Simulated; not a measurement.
# Sc2PN: how the settings move a single-point run

Question: which choices in the input matter for Sc2PN? The cell is built on a prototype (ordering on rocksalt) and needn't be the phase found in nature.

Program: an electronic-structure code. Level of theory: reference: DFT, PBE, plane waves, PAW. These are calculated values, not measurements.

5 further runs of the same task are left out: 1 for a known fault of the program, 4 that didn't finish.

## (1) The structure to begin with

The structure is tetragonal, space group P4/mmm (No. 123). Conventional cell: a = 3.495 Å, b = 3.495 Å, c = 4.988 Å, α = 90.00°, β = 90.00°, γ = 90.00°. Around N (site symmetry 4/mmm) lie 6 Sc at 2.47 to 2.49 Å. Around Sc (site symmetry 4/mmm) lie 4 P at 2.47 Å and 2 N at 2.49 Å. P (site symmetry 4/mmm) has 6 Sc at 2.47 to 2.49 Å as nearest neighbours. Sc (site symmetry 4/mmm) is surrounded by 4 N at 2.47 Å and 2 P at 2.49 Å.

Coordinates:

```
CELL_PARAMETERS angstrom
3.49516 0.00000 0.00000
0.00000 3.49516 0.00000
0.00000 0.00000 4.98846
ATOMIC_POSITIONS crystal
N 0.00000 0.00000 0.00000
Sc 0.00000 0.00000 0.50000
P 0.50000 0.50000 0.50000
Sc 0.50000 0.50000 0.00000
```

## (2) Reference

Input file input.yaml:

```yaml
crystal:
  lattice:
    - [3.4951560861, 0.0, 0.0]
    - [0.0, 3.4951560861, 0.0]
    - [0.0, 0.0, 4.9884601351]
  atoms:
    - { symbol: "N", position: [0.0, 0.0, 0.0] }
    - { symbol: Sc, position: [0.0, 0.0, 0.5] }
    - { symbol: P, position: [0.5, 0.5, 0.5] }
    - { symbol: Sc, position: [0.5, 0.5, 0.0] }
kpoints:
  mp_grid: { grid: [6, 6, 4] }
hamiltonian:
  xc: pbe
scf:
  occupations: { method: fermi_dirac, width: 0.02 }
  n_extra_bands: 5
output:
  forces: true
  stress: true
  eigenvalues: true
```

The run is started by

```console
> dft run input.yaml --threads 4 --pin off --max-ram 3686MiB --backend cpu --events-out ev --progress --plain --runs-dir out
```

What it wrote (excerpt; [...] marks lines left out):

```text
Warning: RAYON_NUM_THREADS=4 ignored (pool sized by the plan → 4); use --threads N
scf.n_extra_bands = 5 over 16 filled bands (N_el = 32.0): the run solves 21 bands
[...]
Pseudopotentials: kind: paw
Pseudopotential: N, paw, valence charge 5, recommended cutoff 420 eV (normal), N.paw
Pseudopotential: Sc, paw, valence charge 11, recommended cutoff 420 eV (normal), Sc.paw
Pseudopotential: P, paw, valence charge 5, recommended cutoff 420 eV (normal), P.paw
Functional definition: PBE
[...]
Crystal: 4 atoms, lattice volume = 60.940 Å³
Basis set: ecut = 420 eV, 1213 PW (Γ), exchange–correlation on 48×48×72 points (8 copies of the dense FFT grid, shifted against one another)
Bands: 21, of which v1, the nominal top of the filled ones, is band 16 counted from 1 (15 counted from 0)
Symmetry: 16 space group operations
Space group: P4/mmm (ITA 123), of the structure as read, at distance tolerance 3.9e-5 Å
k-points: 30 of 144
[...]
SCF iter   1: F=—  HF=-5416.576409 eV  |F-HF|=—  |Δ(HF+E_count)|=         —  Δρ=2.57e-3  dr2=5.58e-3  ethr=1.77e-3  ⟨swp⟩=6.2  Hψ=2997  notcnv=0
[...]
SCF iter   6: F=-5416.575058 eV  HF=-5416.575058 eV  |F-HF|=2.33e-10  |Δ(HF+E_count)|=   1.86e-8  Δρ=1.50e-6  dr2=1.03e-9  ethr=6.58e-11  ⟨swp⟩=6.1  Hψ=2786  notcnv=0
[...]
SCF converged after 6 iterations
Free energy (F): -5416.575058 eV
[...]
E sigma→0 (E₀):  -5416.574699 eV
Entropy (-TS):   -0.000719 eV (-0.180 meV/atom)
Fermi energy:    10.554380 eV
[...]
--- Forces (eV/Å), atoms counted from 1 ---
  atom   1  N      0.00000000     0.00000000     0.00000000
  atom   2  Sc    -0.00000000     0.00000000     0.00000000
  atom   3  P      0.00000000     0.00000000     0.00000000
  atom   4  Sc     0.00000000    -0.00000000     0.00000000
[...]
--- Stress (GPa, compression-positive) ---
        0.205838       0.000000       0.000000
        0.000000       0.205838       0.000000
        0.000000       0.000000       0.665960
  P = ⅓ Tr σ = 0.3592 GPa (3.592 kbar)
--- Band table (eV; the first three rows and the last of 30) ---
  k-point 0: bands = ["-38.4794", "-38.0255", "-17.2308", "-16.9995", "-16.9995", "-16.6902", "-16.6902", "-16.6287", "-2.2187", "-0.1900", "7.2695", "9.8071", "9.8071", "9.9706", "11.0136", "11.2779", "11.2779", "12.1590", "12.1590", "12.3602", "12.5563"]
[...]
```

It took 1.1 s on 4 threads of an x86-64 CPU, shared host; peak memory 0.43 GiB.

## (3) Variant: ecutwfc 600

input.yaml, as its differences from that of step 2:

```diff
@@ -21 +21,3 @@
   eigenvalues: true
+basis:
+  ecutwfc: 600
```

The run is started by

```console
> dft run input.yaml --threads 4 --pin off --max-ram 3686MiB --backend cpu --events-out ev --progress --plain --runs-dir out
```

What it wrote (excerpt; [...] marks lines left out):

```text
Warning: RAYON_NUM_THREADS=4 ignored (pool sized by the plan → 4); use --threads N
scf.n_extra_bands = 5 over 16 filled bands (N_el = 32.0): the run solves 21 bands
[...]
Pseudopotentials: kind: paw
Pseudopotential: N, paw, valence charge 5, recommended cutoff 420 eV (normal), N.paw
Pseudopotential: Sc, paw, valence charge 11, recommended cutoff 420 eV (normal), Sc.paw
Pseudopotential: P, paw, valence charge 5, recommended cutoff 420 eV (normal), P.paw
Functional definition: PBE
[...]
Crystal: 4 atoms, lattice volume = 60.940 Å³
Basis set: ecut = 600 eV, 1979 PW (Γ), exchange–correlation on 60×60×80 points (8 copies of the dense FFT grid, shifted against one another)
Bands: 21, of which v1, the nominal top of the filled ones, is band 16 counted from 1 (15 counted from 0)
Symmetry: 16 space group operations
Space group: P4/mmm (ITA 123), of the structure as read, at distance tolerance 3.9e-5 Å
k-points: 30 of 144
[...]
SCF iter   1: F=—  HF=-5416.582824 eV  |F-HF|=—  |Δ(HF+E_count)|=         —  Δρ=2.57e-3  dr2=5.58e-3  ethr=1.77e-3  ⟨swp⟩=6.3  Hψ=2957  notcnv=0
[...]
SCF iter   6: F=-5416.581631 eV  HF=-5416.581631 eV  |F-HF|=3.57e-10  |Δ(HF+E_count)|=   1.89e-8  Δρ=1.56e-6  dr2=1.19e-9  ethr=6.85e-11  ⟨swp⟩=6.0  Hψ=2789  notcnv=0
[...]
SCF converged after 6 iterations
Free energy (F): -5416.581631 eV
[...]
E sigma→0 (E₀):  -5416.581271 eV
Entropy (-TS):   -0.000719 eV (-0.180 meV/atom)
Fermi energy:    10.554190 eV
[...]
--- Forces (eV/Å), atoms counted from 1 ---
  atom   1  N     -0.00000000    -0.00000000     0.00000000
  atom   2  Sc     0.00000000     0.00000000     0.00000000
  atom   3  P      0.00000000     0.00000000     0.00000000
  atom   4  Sc     0.00000000     0.00000000     0.00000000
[...]
--- Stress (GPa, compression-positive) ---
        0.206313       0.000000       0.000000
        0.000000       0.206313       0.000000
        0.000000       0.000000       0.664277
  P = ⅓ Tr σ = 0.3590 GPa (3.590 kbar)
--- Band table (eV; the first three rows and the last of 30) ---
[... band rows left out ...]
[...]
```

It took 1.6 s on 4 threads of an x86-64 CPU, shared host; peak memory 0.45 GiB.

Changing the cutoff moves the energy by -1.6 meV/atom. More plane waves (600 against 420 eV) lower the energy, so the reference carries about that much basis error. Cost: 1.6 s against 1.1 s.

## (4) Variant: occupations.width 0.2

input.yaml, as its differences from that of step 2:

```diff
@@ -15,3 +15,3 @@
 scf:
-  occupations: { method: fermi_dirac, width: 0.02 }
+  occupations: { method: fermi_dirac, width: 0.2 }
   n_extra_bands: 5
```

The run is started by

```console
> dft run input.yaml --threads 4 --pin off --max-ram 3686MiB --backend cpu --events-out ev --progress --plain --runs-dir out
```

What it wrote (excerpt; [...] marks lines left out):

```text
Warning: RAYON_NUM_THREADS=4 ignored (pool sized by the plan → 4); use --threads N
scf.n_extra_bands = 5 over 16 filled bands (N_el = 32.0): the run solves 21 bands
[...]
Pseudopotentials: kind: paw
Pseudopotential: N, paw, valence charge 5, recommended cutoff 420 eV (normal), N.paw
Pseudopotential: Sc, paw, valence charge 11, recommended cutoff 420 eV (normal), Sc.paw
Pseudopotential: P, paw, valence charge 5, recommended cutoff 420 eV (normal), P.paw
Functional definition: PBE
[...]
Crystal: 4 atoms, lattice volume = 60.940 Å³
Basis set: ecut = 420 eV, 1213 PW (Γ), exchange–correlation on 48×48×72 points (8 copies of the dense FFT grid, shifted against one another)
Bands: 21, of which v1, the nominal top of the filled ones, is band 16 counted from 1 (15 counted from 0)
Symmetry: 16 space group operations
Space group: P4/mmm (ITA 123), of the structure as read, at distance tolerance 3.9e-5 Å
k-points: 30 of 144
[...]
SCF iter   1: F=—  HF=-5416.605040 eV  |F-HF|=—  |Δ(HF+E_count)|=         —  Δρ=2.79e-3  dr2=6.18e-3  ethr=1.77e-3  ⟨swp⟩=5.5  Hψ=2816  notcnv=0
[...]
SCF iter   7: F=-5416.603526 eV  HF=-5416.603526 eV  |F-HF|=3.67e-9  |Δ(HF+E_count)|=   5.39e-9  Δρ=2.79e-6  dr2=9.06e-9  ethr=3.13e-10  ⟨swp⟩=6.4  Hψ=2523  notcnv=0
[...]
SCF converged after 7 iterations
Free energy (F): -5416.603526 eV
[...]
E sigma→0 (E₀):  -5416.570503 eV
Entropy (-TS):   -0.066046 eV (-16.512 meV/atom)
Fermi energy:    10.597036 eV
[...]
--- Forces (eV/Å), atoms counted from 1 ---
  atom   1  N     -0.00000000    -0.00000000     0.00000000
  atom   2  Sc    -0.00000000     0.00000000     0.00000000
  atom   3  P      0.00000000     0.00000000     0.00000000
  atom   4  Sc     0.00000000    -0.00000000     0.00000000
[...]
--- Stress (GPa, compression-positive) ---
        0.456961       0.000000       0.000000
        0.000000       0.456961       0.000000
        0.000000       0.000000       0.366215
  P = ⅓ Tr σ = 0.4267 GPa (4.267 kbar)
--- Band table (eV; the first three rows and the last of 30) ---
[... band rows left out ...]
[...]
```

Wall time 0.98 s (4 threads of an x86-64 CPU, shared host); peak memory 0.43 GiB.

Changing the smearing moves the energy by +1.0 meV/atom (σ→0 values). Cost: 7 SCF cycles against 6.

## (5) A further run, with the input changed

input.yaml, as its differences from that of step 2:

```diff
@@ -16,3 +16,3 @@
   occupations: { method: fermi_dirac, width: 0.02 }
-  n_extra_bands: 5
+  n_extra_bands: 0
 output:
```

The run is started by

```console
> dft run input.yaml --threads 4 --pin off --max-ram 3686MiB --backend cpu --events-out ev --progress --plain --runs-dir out
```

What it wrote:

```text
Error: inconsistent input (scf.n_extra_bands, scf.occupations.method): n_bands = 16 leaves no empty band above the 16 bands per channel that the deck's 32 electrons occupy, and the occupations search for the Fermi level (a smearing at a finite width, or tetrahedra): a level found among occupied bands alone can fill a metal as an insulator; raise scf.n_extra_bands until at least 17 bands are solved (omitted, it auto-derives to 20) (see scf.n_extra_bands in the input reference)
```

It took 0.06 s on 4 threads, shared host; peak memory 0.1 GiB.

## (6) What went wrong

The program refused the input before any cycle. Its message: «inconsistent input (scf.n_extra_bands, scf.occupations.method): n_bands = 16 leaves no empty band above the 16 bands per channel that the deck's 32 electrons occupy ...»

In the input, scf.n_extra_bands is 0. Too few bands are solved: occupations with a smearing or a moment need empty bands above the filled ones.

Fix: set scf.n_extra_bands to 5.

## (7) Variant: mixing.ndim 2

input.yaml, as its differences from that of step 2:

```diff
@@ -17,2 +17,4 @@
   n_extra_bands: 5
+  mixing: { ndim: 2 }
+  max_iter: 98
 output:
```

The run is started by

```console
> dft run input.yaml --threads 4 --pin off --max-ram 3686MiB --backend cpu --events-out ev --progress --plain --runs-dir out
```

What it wrote (excerpt; [...] marks lines left out):

```text
Warning: RAYON_NUM_THREADS=4 ignored (pool sized by the plan → 4); use --threads N
scf.n_extra_bands = 5 over 16 filled bands (N_el = 32.0): the run solves 21 bands
[...]
Pseudopotentials: kind: paw
Pseudopotential: N, paw, valence charge 5, recommended cutoff 420 eV (normal), N.paw
Pseudopotential: Sc, paw, valence charge 11, recommended cutoff 420 eV (normal), Sc.paw
Pseudopotential: P, paw, valence charge 5, recommended cutoff 420 eV (normal), P.paw
Functional definition: PBE
[...]
Crystal: 4 atoms, lattice volume = 60.940 Å³
Basis set: ecut = 420 eV, 1213 PW (Γ), exchange–correlation on 48×48×72 points (8 copies of the dense FFT grid, shifted against one another)
Bands: 21, of which v1, the nominal top of the filled ones, is band 16 counted from 1 (15 counted from 0)
Symmetry: 16 space group operations
Space group: P4/mmm (ITA 123), of the structure as read, at distance tolerance 3.9e-5 Å
k-points: 30 of 144
[...]
SCF iter   1: F=—  HF=-5416.576409 eV  |F-HF|=—  |Δ(HF+E_count)|=         —  Δρ=2.57e-3  dr2=5.58e-3  ethr=1.77e-3  ⟨swp⟩=6.2  Hψ=2997  notcnv=0
[...]
SCF iter  12: F=-5416.575058 eV  HF=-5416.575058 eV  |F-HF|=2.41e-9  |Δ(HF+E_count)|=   3.54e-8  Δρ=3.51e-6  dr2=9.88e-9  ethr=3.13e-10  ⟨swp⟩=2.2  Hψ=2011  notcnv=0
[...]
SCF converged after 12 iterations
Free energy (F): -5416.575058 eV
[...]
E sigma→0 (E₀):  -5416.574699 eV
Entropy (-TS):   -0.000719 eV (-0.180 meV/atom)
Fermi energy:    10.554386 eV
[...]
--- Forces (eV/Å), atoms counted from 1 ---
  atom   1  N     -0.00000000    -0.00000000     0.00000000
  atom   2  Sc    -0.00000000     0.00000000     0.00000000
  atom   3  P      0.00000000     0.00000000     0.00000000
  atom   4  Sc    -0.00000000    -0.00000000     0.00000000
[...]
--- Stress (GPa, compression-positive) ---
        0.205662       0.000000       0.000000
        0.000000       0.205662       0.000000
        0.000000       0.000000       0.666240
  P = ⅓ Tr σ = 0.3592 GPa (3.592 kbar)
--- Band table (eV; the first three rows and the last of 30) ---
[... band rows left out ...]
[...]
```

Wall time 1.4 s (4 threads of an x86-64 CPU, shared host); peak memory 0.42 GiB.

With the changed mixing the energy agrees within 0.5 meV/atom. Cost: 12 SCF cycles against 6.

## (8) Variant: ecutrho_ratio 12

input.yaml, as its differences from that of step 2:

```diff
@@ -17,2 +17,3 @@
   n_extra_bands: 5
+  max_iter: 51
 output:
@@ -21 +22,3 @@
   eigenvalues: true
+basis:
+  ecutrho_ratio: 12
```

The run is started by

```console
> dft run input.yaml --threads 4 --pin off --max-ram 3686MiB --backend cpu --events-out ev --progress --plain --runs-dir out
```

What it wrote (excerpt; [...] marks lines left out):

```text
Warning: RAYON_NUM_THREADS=4 ignored (pool sized by the plan → 4); use --threads N
scf.n_extra_bands = 5 over 16 filled bands (N_el = 32.0): the run solves 21 bands
[...]
Pseudopotentials: kind: paw
Pseudopotential: N, paw, valence charge 5, recommended cutoff 420 eV (normal), N.paw
Pseudopotential: Sc, paw, valence charge 11, recommended cutoff 420 eV (normal), Sc.paw
Pseudopotential: P, paw, valence charge 5, recommended cutoff 420 eV (normal), P.paw
Functional definition: PBE
[...]
Crystal: 4 atoms, lattice volume = 60.940 Å³
Basis set: ecut = 420 eV, 1213 PW (Γ), exchange–correlation on 90×90×120 points (8 copies of the dense FFT grid, shifted against one another)
Bands: 21, of which v1, the nominal top of the filled ones, is band 16 counted from 1 (15 counted from 0)
Symmetry: 16 space group operations
Space group: P4/mmm (ITA 123), of the structure as read, at distance tolerance 3.9e-5 Å
k-points: 30 of 144
[...]
SCF iter   1: F=—  HF=-5416.576303 eV  |F-HF|=—  |Δ(HF+E_count)|=         —  Δρ=2.59e-3  dr2=5.57e-3  ethr=1.77e-3  ⟨swp⟩=6.2  Hψ=2999  notcnv=0
[...]
SCF iter   6: F=-5416.575067 eV  HF=-5416.575067 eV  |F-HF|=2.11e-10  |Δ(HF+E_count)|=   1.75e-8  Δρ=1.42e-6  dr2=9.36e-10  ethr=6.39e-11  ⟨swp⟩=6.0  Hψ=2755  notcnv=0
[...]
SCF converged after 6 iterations
Free energy (F): -5416.575067 eV
[...]
E sigma→0 (E₀):  -5416.574707 eV
Entropy (-TS):   -0.000719 eV (-0.180 meV/atom)
Fermi energy:    10.554381 eV
[...]
--- Forces (eV/Å), atoms counted from 1 ---
  atom   1  N      0.00000000     0.00000000     0.00000000
  atom   2  Sc    -0.00000000    -0.00000000     0.00000000
  atom   3  P      0.00000000     0.00000000     0.00000000
  atom   4  Sc     0.00000000     0.00000000     0.00000000
[...]
--- Stress (GPa, compression-positive) ---
        0.205848       0.000000       0.000000
        0.000000       0.205848       0.000000
        0.000000       0.000000       0.665987
  P = ⅓ Tr σ = 0.3592 GPa (3.592 kbar)
--- Band table (eV; the first three rows and the last of 30) ---
[... band rows left out ...]
[...]
```

It took 1.3 s on 4 threads of an x86-64 CPU, shared host; peak memory 0.53 GiB.

Changing the numerical grids hardly moves the energy: 0.0 meV/atom.

## (9) Variant: occupations.method gaussian, occupations.width 0.05

input.yaml, as its differences from that of step 2:

```diff
@@ -15,3 +15,3 @@
 scf:
-  occupations: { method: fermi_dirac, width: 0.02 }
+  occupations: { method: gaussian, width: 0.05 }
   n_extra_bands: 5
```

The run is started by

```console
> dft run input.yaml --threads 4 --pin off --max-ram 3686MiB --backend cpu --events-out ev --progress --plain --runs-dir out
```

What it wrote (excerpt; [...] marks lines left out):

```text
Warning: RAYON_NUM_THREADS=4 ignored (pool sized by the plan → 4); use --threads N
scf.n_extra_bands = 5 over 16 filled bands (N_el = 32.0): the run solves 21 bands
[...]
Pseudopotentials: kind: paw
Pseudopotential: N, paw, valence charge 5, recommended cutoff 420 eV (normal), N.paw
Pseudopotential: Sc, paw, valence charge 11, recommended cutoff 420 eV (normal), Sc.paw
Pseudopotential: P, paw, valence charge 5, recommended cutoff 420 eV (normal), P.paw
Functional definition: PBE
[...]
Crystal: 4 atoms, lattice volume = 60.940 Å³
Basis set: ecut = 420 eV, 1213 PW (Γ), exchange–correlation on 48×48×72 points (8 copies of the dense FFT grid, shifted against one another)
Bands: 21, of which v1, the nominal top of the filled ones, is band 16 counted from 1 (15 counted from 0)
Symmetry: 16 space group operations
Space group: P4/mmm (ITA 123), of the structure as read, at distance tolerance 3.9e-5 Å
k-points: 30 of 144
[...]
SCF iter   1: F=—  HF=-5416.576390 eV  |F-HF|=—  |Δ(HF+E_count)|=         —  Δρ=2.58e-3  dr2=5.60e-3  ethr=1.77e-3  ⟨swp⟩=6.1  Hψ=2954  notcnv=0
[...]
SCF iter   6: F=-5416.575041 eV  HF=-5416.575041 eV  |F-HF|=6.18e-11  |Δ(HF+E_count)|=   1.90e-8  Δρ=1.38e-6  dr2=7.86e-10  ethr=6.69e-11  ⟨swp⟩=6.1  Hψ=2790  notcnv=0
[...]
SCF converged after 6 iterations
Free energy (F): -5416.575041 eV
[...]
E sigma→0 (E₀):  -5416.574700 eV
Entropy (-TS):   -0.000683 eV (-0.171 meV/atom)
Fermi energy:    10.553276 eV
[...]
--- Forces (eV/Å), atoms counted from 1 ---
  atom   1  N     -0.00000000     0.00000000     0.00000000
  atom   2  Sc    -0.00000000     0.00000000     0.00000000
  atom   3  P      0.00000000     0.00000000     0.00000000
  atom   4  Sc     0.00000000     0.00000000     0.00000000
[...]
--- Stress (GPa, compression-positive) ---
        0.200868       0.000000       0.000000
        0.000000       0.200868       0.000000
        0.000000       0.000000       0.667362
  P = ⅓ Tr σ = 0.3564 GPa (3.564 kbar)
--- Band table (eV; the first three rows and the last of 30) ---
[... band rows left out ...]
[...]
```

It took 0.93 s on 4 threads of an x86-64 CPU, shared host; peak memory 0.43 GiB.

Changing the smearing leaves the energy as it was (0.0 meV/atom).

## (10) Comparison

```
                                                   run     ending        energy change  pressure (GPa)  gap (eV)  force (eV/Å)  cycles    time
                                             reference  converged                    0             0.4      0.00          0.00       6   1.1 s
                                        1: ecutwfc 600  converged        -1.6 meV/atom             0.4      0.00          0.00       6   1.6 s
                              2: occupations.width 0.2  converged  +1.0 meV/atom (σ→0)             0.4      0.00          0.00       7  0.98 s
                                    3: n_extra_bands 0    refused                    -               -         -             -       -  0.06 s
                                      4: mixing.ndim 2  converged         0.0 meV/atom             0.4      0.00          0.00      12   1.4 s
                                   5: ecutrho_ratio 12  converged         0.0 meV/atom             0.4      0.00          0.00       6   1.3 s
6: occupations.method gaussian, occupations.width 0.05  converged   0.0 meV/atom (σ→0)             0.4      0.00          0.00       6  0.93 s
```

Residual by cycle in the longest SCF loop of each run; runs are numbered as in the table. The quantity is the density residual dr2, in eV.

```
cycle  reference    run 1    run 2    run 4    run 5    run 6
    1    0.00558  0.00558  0.00618  0.00558  0.00557   0.0056
    2     3.4e-4   3.5e-4  0.00113   7.9e-4   3.5e-4   3.4e-4
    3     2.2e-5   2.2e-5   2.9e-4   1.6e-4   2.1e-5   2.2e-5
    4     1.5e-6   1.7e-6   3.0e-5   1.4e-4   1.5e-6   1.5e-6
    5     2.1e-8   2.2e-8   1.7e-6   2.1e-5   2.0e-8   2.1e-8
    6     1.0e-9   1.2e-9   1.2e-7   4.3e-6  9.4e-10  7.9e-10
    7          -        -   9.1e-9   6.5e-6        -        -
    8          -        -        -   2.7e-6        -        -
    9          -        -        -   2.1e-7        -        -
   10          -        -        -   1.1e-7        -        -
   11          -        -        -   2.2e-7        -        -
   12          -        -        -   9.9e-9        -        -
```

1 of the 6 altered inputs did not end normally.
